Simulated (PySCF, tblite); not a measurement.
# C₃H₁₀Ge₂Si: geometry, infrared bands and NMR shifts

What infrared bands and NMR shifts should C₃H₁₀Ge₂Si (`C#[C][Ge@@H]([CH3])[GeH2][SiH3]`) show?

Computed with tblite 0.8.0 and PySCF 2.14.0, with density-fitted response routines of our own, on a single molecule in the gas phase. Atoms are numbered from 0 throughout.

## 1. Starting geometry

16 atoms, charge 0, multiplicity 1; geometry from: force field or distance geometry start.

Bonds of the start (Å): C0–C1 1.20, C1–Ge2 1.92, Ge2–C3 1.92, Ge2–Ge4 2.38, Ge4–Si5 2.29, C0–H6 1.07, Ge2–H7 1.55, C3–H8 1.09, C3–H9 1.13, C3–H10 1.11, Ge4–H11 1.55, Ge4–H12 1.54, Si5–H13 1.47, Si5–H14 1.49, Si5–H15 1.45.

## 2. Geometry optimisation with GFN2-xTB

The job: settings as JSON, then the geometry in Å.

```
{"job": {"kind": "relax", "xc": "GFN2-xTB", "basis": "xTB"}, "charge": 0, "multiplicity": 1}
C     -2.528900     1.902500    -1.640900
C     -1.895500     1.184500    -0.918600
Ge    -0.876000     0.066500     0.259400
C     -1.742800    -1.643700     0.422600
Ge     1.311700    -0.319800    -0.594000
Si     2.804200     0.639100     0.857800
H     -3.094700     2.535100    -2.290200
H     -0.774400     0.713200     1.665400
H     -2.175900    -1.914600    -0.542000
H     -0.955900    -2.423600     0.631000
H     -2.545900    -1.701600     1.182800
H      1.498700     0.255900    -2.022300
H      1.563700    -1.836800    -0.639600
H      3.966000    -0.231000     1.089000
H      2.176200     0.868100     2.185800
H      3.261900     1.915000     0.342500
```

Run with:

```console
> OMP_NUM_THREADS=1 python probes_run.py task.json out
```

One launch serves the whole session: the jobs run in the order shown.

**Question.** This job is followed by: GFN2-xTB harmonic vibrations, gas phase; GIAO PBE0/pcSseg-1 NMR shielding, non-relativistic, gas phase. What will the session give for the following? strongest single infrared mode (GFN2-xTB); zero-point energy (GFN2-xTB); ¹³C shifts against TMS (PBE0/pcSseg-1); ¹H shifts against TMS (PBE0/pcSseg-1, means over atoms taken as alike); ⁷³Ge shifts against GeMe4 (PBE0/pcSseg-1); ²⁹Si shifts against TMS (PBE0/pcSseg-1).

**Answer**, as computed:

| quantity | value |
| --- | --- |
| strongest single infrared mode (GFN2-xTB) | 1834 cm⁻¹, 843 km/mol |
| zero-point energy (GFN2-xTB) | 62.2 kcal/mol |
| ¹³C shifts against TMS (PBE0/pcSseg-1) | 104.2, 90.8, 1.4 ppm |
| ¹H shifts against TMS (PBE0/pcSseg-1, means over atoms taken as alike) | 4.65, 3.73, 3.45, 3.29, 1.90, 0.62 ppm |
| ⁷³Ge shifts against GeMe4 (PBE0/pcSseg-1) | -178, -382 ppm |
| ²⁹Si shifts against TMS (PBE0/pcSseg-1) | -109.0 ppm |

**Reading.** Over 109 steps the energy fell by 0.269 eV; of the close pairs, Ge4–Si5 changed most, 2.292 to 2.348 Å. The lowest mode is imaginary (25i cm⁻¹), so the xTB geometry is not a minimum. The strongest single mode, at 1834 cm⁻¹, moves mainly H12 and H7. Unscaled tight-binding wavenumbers are off by several per cent, some by more. Its intensities can rank the bands wrongly. At PBE0/pcSseg-1: The largest span, 300 ppm, is at C1, where the paramagnetic term is -173 ppm. Spin-orbit coupling is left out, which matters for shieldings and couplings at and beside the heavy atoms.

Wall-clock with 16 atoms in the input: PBE0/pcSseg-1 NMR shielding in PySCF, 42 s, on one thread of Arm Neoverse V2. The hosts were shared, so the times are rough.
